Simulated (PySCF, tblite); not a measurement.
# C₄H₄AsBN₂: geometry, infrared bands and NMR shifts

Wanted: the infrared bands and NMR shifts of C₄H₄AsBN₂ (`[H]/N=C\C#CB([AsH2])C#N`), by calculation.

Programs: tblite 0.8.0 and PySCF 2.14.0, with density-fitted response routines of our own. Each step states its level of theory. These are calculated values for one molecule in the gas phase, unless marked as measured. Atoms count from 0, in the outputs and in this text.

## Step 1: The starting structure

12 atoms, charge 0, multiplicity 1; geometry from: force field or distance geometry start.

Bonds of the start (Å): N0–C1 1.15, C1–B2 1.56, B2–As3 2.01, B2–C4 1.55, C4–C5 1.21, C5–C6 1.43, C6–N7 1.29, As3–H8 1.56, As3–H9 1.57, C6–H10 1.08, N7–H11 1.05.

## Step 2: Geometry optimisation with GFN2-xTB

What the job is given:

```
{"job": {"kind": "relax", "xc": "GFN2-xTB", "basis": "xTB"}, "charge": 0, "multiplicity": 1}
N      2.132800     2.001000    -2.517600
C      1.763300     1.305500    -1.677500
B      1.312200     0.339100    -0.543400
As     2.735400    -0.265900     0.743800
C     -0.176900     0.243400    -0.128200
C     -1.349700     0.178100     0.168400
C     -2.739100     0.121000     0.517900
N     -3.435900    -0.959900     0.405900
H      2.191200    -0.933900     2.042800
H      3.743300    -1.226100     0.028400
H     -3.241000     0.999100     0.900400
H     -2.934300    -1.802100     0.033100
```

The run is started by

```console
OMP_NUM_THREADS=1 python probes_run.py task.json out
```

This one command runs all jobs of the session in turn.

Standard output:

```text
step      E/eV     max force
  0    -540.16278    2.302
  1    -540.25369    3.184
  2    -540.40356    1.569
  3    -540.56669    2.130
  4    -540.68742    3.417
  5    -540.75442    2.181
  6    -540.83620    0.836
  7    -540.87416    0.746
  8    -540.90821    0.545
  9    -540.91672    0.297
 10    -540.92736    0.296
 11    -540.94033    0.490
 12    -540.95564    0.546
 13    -540.96685    0.321
 14    -540.97452    0.241
 15    -540.98063    0.301
 16    -540.98620    0.275
 17    -540.99124    0.173
 18    -540.99519    0.166
 19    -540.99791    0.251
 20    -540.99995    0.231
 21    -541.00194    0.146
 22    -541.00422    0.152
 23    -541.00682    0.175
 24    -541.00934    0.188
 25    -541.01129    0.157
 26    -541.01261    0.096
 27    -541.01365    0.080
 28    -541.01480    0.148
 29    -541.01614    0.158
 30    -541.01753    0.185
 31    -541.01885    0.110
 32    -541.01998    0.140
 33    -541.02121    0.223
 34    -541.02263    0.242
 35    -541.02418    0.147
 36    -541.02510    0.083
 37    -541.02588    0.081
 38    -541.02646    0.109
 39    -541.02719    0.118
 40    -541.02819    0.114
 41    -541.02939    0.103
 42    -541.03050    0.094
 43    -541.03148    0.139
 44    -541.03264    0.118
 45    -541.03425    0.235
 46    -541.03614    0.130
 47    -541.03793    0.091
 48    -541.03859    0.063
 49    -541.03878    0.030
 50    -541.03889    0.033
 51    -541.03897    0.033
 52    -541.03902    0.028
 53    -541.03906    0.023
 54    -541.03911    0.018
 55    -541.03917    0.020
 56    -541.03923    0.017
 57    -541.03927    0.016
 58    -541.03929    0.013
 59    -541.03933    0.016
 60    -541.03937    0.017
 61    -541.03941    0.016
 62    -541.03944    0.025
 63    -541.03949    0.037
 64    -541.03957    0.050
 65    -541.03971    0.063
 66    -541.03989    0.065
 67    -541.04006    0.051
 68    -541.04018    0.031
 69    -541.04029    0.031
 70    -541.04046    0.033
 71    -541.04064    0.045
 72    -541.04078    0.050
 73    -541.04086    0.042
 74    -541.04093    0.028
 75    -541.04100    0.030
 76    -541.04108    0.032
 77    -541.04115    0.025
 78    -541.04122    0.022
 79    -541.04128    0.021
 80    -541.04133    0.016
 81    -541.04137    0.017
 82    -541.04140    0.013
 83    -541.04142    0.010
 84    -541.04143    0.011
 85    -541.04144    0.008
```

The steps of the relaxation: (not every step is listed)

```csv
step,energy from step 0 (eV),largest force (eV/Å)
0,0.0000,2.3023
1,-0.0909,3.1840
2,-0.2408,1.5694
3,-0.4039,2.1297
4,-0.5246,3.4173
5,-0.5916,2.1810
6,-0.6734,0.8358
7,-0.7114,0.7457
8,-0.7454,0.5453
15,-0.8179,0.3013
22,-0.8414,0.1515
29,-0.8534,0.1578
36,-0.8623,0.0831
43,-0.8687,0.1391
50,-0.8761,0.0327
57,-0.8765,0.0164
64,-0.8768,0.0504
71,-0.8779,0.0447
78,-0.8784,0.0223
80,-0.8786,0.0164
81,-0.8786,0.0172
82,-0.8786,0.0127
83,-0.8786,0.0105
84,-0.8786,0.0108
85,-0.8787,0.0079
```

Close pairs (by a distance rule), those that changed most:

```csv
bond,before (Å),after (Å),change (Å)
B2–C4,1.549,1.482,-0.066
As3–H9,1.565,1.501,-0.064
As3–H8,1.559,1.503,-0.056
C1–B2,1.557,1.514,-0.043
N7–H11,1.049,1.020,-0.029
C6–N7,1.291,1.263,-0.028
C5–C6,1.434,1.410,-0.023
C4–C5,1.211,1.220,+0.009
```

The next job starts from the end point, and lists it.

## Step 3: Harmonic vibrations with GFN2-xTB

What the job is given:

```
{"job": {"kind": "ir", "xc": "GFN2-xTB", "basis": "xTB"}, "charge": 0, "multiplicity": 1}
N      2.158274     1.470080    -2.653160
C      1.760897     1.055337    -1.657108
B      1.308577     0.486454    -0.329500
As     2.722716     0.009534     1.032219
C     -0.136966     0.368733    -0.022578
C     -1.313802     0.275204     0.286864
C     -2.676464     0.072531     0.588683
N     -3.370108    -0.941239     0.295158
H      2.030101    -1.250444     1.469974
H      3.558106    -0.752925     0.045586
H     -3.167786     0.877043     1.132168
H     -2.872346    -1.670994    -0.214333
```

Standard output:

```text
mode    cm-1     km/mol
  1      43.4      2.06
  2      67.3      6.37
  3      76.3      0.08
  4      91.6      4.12
  5     120.9      1.40
  6     158.1      4.54
  7     209.8      1.04
  8     263.6     16.43
  9     318.8      2.51
 10     358.6      5.84
 11     423.8     15.07
 12     451.1      1.79
 13     573.1      3.92
 14     639.4      5.37
 15     664.8     19.44
 16     748.6     24.17
 17     807.3      8.13
 18     979.1     44.84
 19     999.5    169.91
 20    1048.4     46.76
 21    1154.5    102.09
 22    1247.2     18.79
 23    1324.6    107.23
 24    1658.3    242.02
 25    1908.1    532.25
 26    1921.7    636.00
 27    2171.9      2.39
 28    2317.1     80.51
 29    2983.3     23.79
 30    3318.3     15.29
```

Which atoms move in the most intense modes:

```csv
cm⁻¹,km/mol,atoms
1000,169.9,"H9 43 %, H8 42 %"
1048,46.8,"H11 48 %, H10 45 %"
1154,102.1,"H11 50 %, H10 34 %, N7 11 %"
1325,107.2,"H10 45 %, H11 25 %, C6 16 %"
1658,242.0,"C6 58 %, N7 39 %"
1908,532.2,H8 95 %
1922,636.0,H9 95 %
2317,80.5,"C1 58 %, N0 41 %"
```

## Step 4: NMR shieldings: PBE0/pcSseg-1

Settings changed since step 3:

```diff
@@ -1,2 +1,2 @@
-{"job": {"kind": "ir", "xc": "GFN2-xTB", "basis": "xTB"}, "charge": 0, "multiplicity": 1}
+{"job": {"kind": "nmr", "xc": "PBE0", "basis": "pcSseg-1"}, "charge": 0, "multiplicity": 1}
 N      2.158274     1.470080    -2.653160
```

Method: GIAO PBE0/pcSseg-1 NMR shielding, non-relativistic, gas phase.

Standard output:

```text
coarse grid: 53360 points
cycle   1  E = -2524.0139705623  dE =  2.911e-01  |g| = 8.075e-01  |ddm| = 3.745e+00
cycle   2  E = -2523.8902372597  dE =  1.237e-01  |g| = 9.987e-01  |ddm| = 1.182e+00
cycle   3  E = -2524.0433967770  dE = -1.532e-01  |g| = 4.084e-01  |ddm| = 9.418e-01
cycle   4  E = -2524.0783809514  dE = -3.498e-02  |g| = 1.008e-01  |ddm| = 2.983e-01
cycle   5  E = -2524.0796744752  dE = -1.294e-03  |g| = 5.462e-02  |ddm| = 9.837e-02
cycle   6  E = -2524.0803708540  dE = -6.964e-04  |g| = 9.733e-03  |ddm| = 4.448e-02
cycle   7  E = -2524.0803934612  dE = -2.261e-05  |g| = 3.093e-03  |ddm| = 1.470e-02
cycle   8  E = -2524.0803954570  dE = -1.996e-06  |g| = 1.565e-03  |ddm| = 3.595e-03
final grid: 112592 points
cycle   9  E = -2524.0803964781  dE =  1.863e-06  |g| = 3.187e-03  |ddm| = 4.466e-03
cycle  10  E = -2524.0803877268  dE =  8.751e-06  |g| = 6.743e-03  |ddm| = 7.872e-03
cycle  11  E = -2524.0803989316  dE = -1.120e-05  |g| = 3.839e-04  |ddm| = 5.374e-03
cycle  12  E = -2524.0803989668  dE = -3.521e-08  |g| = 8.535e-05  |ddm| = 3.314e-04
cycle  13  E = -2524.0803989684  dE = -1.610e-09  |g| = 1.549e-05  |ddm| = 8.279e-05
cycle  14  E = -2524.0803989685  dE = -5.275e-11  |g| = 8.595e-06  |ddm| = 1.708e-05
converged SCF energy = -2524.0803989685

GIAO shielding tensors (ppm)
atom      isotropic    diamagn.    paramagn.     s11        s22        s33       span
  0 N     -144.052     337.081    -481.133   -299.974   -236.091    103.909    403.882
  1 C       58.383     260.350    -201.967    -62.220    -58.442    295.810    358.029
  2 B       32.142     192.972    -160.829    -91.150     53.686    133.890    225.040
  3 As    1684.197    2877.778   -1193.581   1346.270   1741.809   1964.513    618.243
  4 C       79.563     258.053    -178.490      0.023      9.284    229.383    229.360
  5 C       30.218     266.829    -236.610    -20.823      2.622    108.855    129.678
  6 C       32.602     254.908    -222.305    -74.792     41.381    131.219    206.010
  7 N     -124.684     324.888    -449.572   -505.288   -124.542    255.779    761.068
  8 H       28.093      29.705      -1.612     21.106     24.370     38.803     17.696
  9 H       28.039      27.908       0.131     21.143     23.785     39.189     18.046
 10 H       23.303      26.851      -3.548     21.250     22.387     26.271      5.021
 11 H       19.820      36.760     -16.940      7.425     24.995     27.040     19.615
```

It took 57 s on 1 thread of Arm Neoverse N1, shared host; peak memory 0.79 GiB.

The references, computed at this level on geometries of the same kind, shield at (ppm): ¹H TMS 31.72, ¹³C TMS 186.9, ¹⁵N NH3 267.7, ¹¹B BF3·OEt2 100.1, ⁷⁵As AsH3 1989. Their shielding less the atom's gives the shift. The references are single molecules in the gas phase, so shifts against H2O, NH3, PH3, H3PO4 or CFCl3 are not on the usual liquid scales and can be off by tens of ppm. Shifts against hydride references such as AlH4− lie on their own scale. Atoms listed in one row are averaged.

```csv
atoms,environment,σ (ppm),δ (ppm)
C5,carbon bonded to 2 C,30.2,156.7
C6,"carbon bonded to C, N, H",32.6,154.3
C1,"carbon bonded to B, N",58.4,128.5
C4,"carbon bonded to C, B",79.6,107.4
H11,hydrogen on a nitrogen bonded to C,19.82,11.90
H10,"hydrogen on a carbon bonded to C, N",23.30,8.41
"H8, H9",hydrogen on an arsenic bonded to B,28.07,3.65
N0,nitrogen bonded to C,-144.1,411.8
N7,"nitrogen bonded to C, H",-124.7,392.4
B2,"boron bonded to 2 C, As",32.1,67.9
As3,"arsenic bonded to B, 2 H",1684,304
```

Charges from the same density, by scheme (e):

```csv
atoms,Mulliken,IAO,Hirshfeld,ESP fit
N0,-0.21,-0.18,-0.18,-0.40
C1,-0.08,0.04,0.00,0.29
B2,0.50,0.00,0.13,0.23
As3,-0.20,0.18,0.11,-0.10
C4,-0.17,-0.11,-0.10,-0.26
C5,0.00,0.00,0.01,-0.04
C6,-0.04,0.02,0.06,0.39
N7,-0.31,-0.39,-0.20,-0.71
```

Mayer bond orders: N0–C1 2.86, C1–B2 0.94, B2–As3 1.02, B2–C4 1.09, C4–C5 2.34, C5–C6 1.10, C6–N7 2.03.

## Step 5: Results

```
                                                              quantity                           value
                             strongest single infrared mode (GFN2-xTB)           1922 cm⁻¹, 636 km/mol
                                          zero-point energy (GFN2-xTB)                   41.5 kcal/mol
                                ¹³C shifts against TMS (PBE0/pcSseg-1)  156.7, 154.3, 128.5, 107.4 ppm
¹H shifts against TMS (PBE0/pcSseg-1, means over atoms taken as alike)           11.90, 8.41, 3.65 ppm
                                ¹⁵N shifts against NH3 (PBE0/pcSseg-1)                411.8, 392.4 ppm
                           ¹¹B shifts against BF3·OEt2 (PBE0/pcSseg-1)                        67.9 ppm
                              ⁷⁵As shifts against AsH3 (PBE0/pcSseg-1)                         304 ppm
```

In words: Over 85 steps the energy fell by 0.879 eV; of the close pairs, B2–C4 changed most, 1.549 to 1.482 Å. All 30 modes are real, so the xTB geometry is a minimum. The strongest single mode, at 1922 cm⁻¹, moves mainly H9. GFN2-xTB is a fitted tight-binding method: band positions and strengths are rough. Its intensities can rank the bands wrongly. At PBE0/pcSseg-1: Shielding is most anisotropic at N7 (span 761 ppm, paramagnetic term -450 ppm). Spin-orbit coupling is left out, which matters for shieldings and couplings at and beside the heavy atoms.
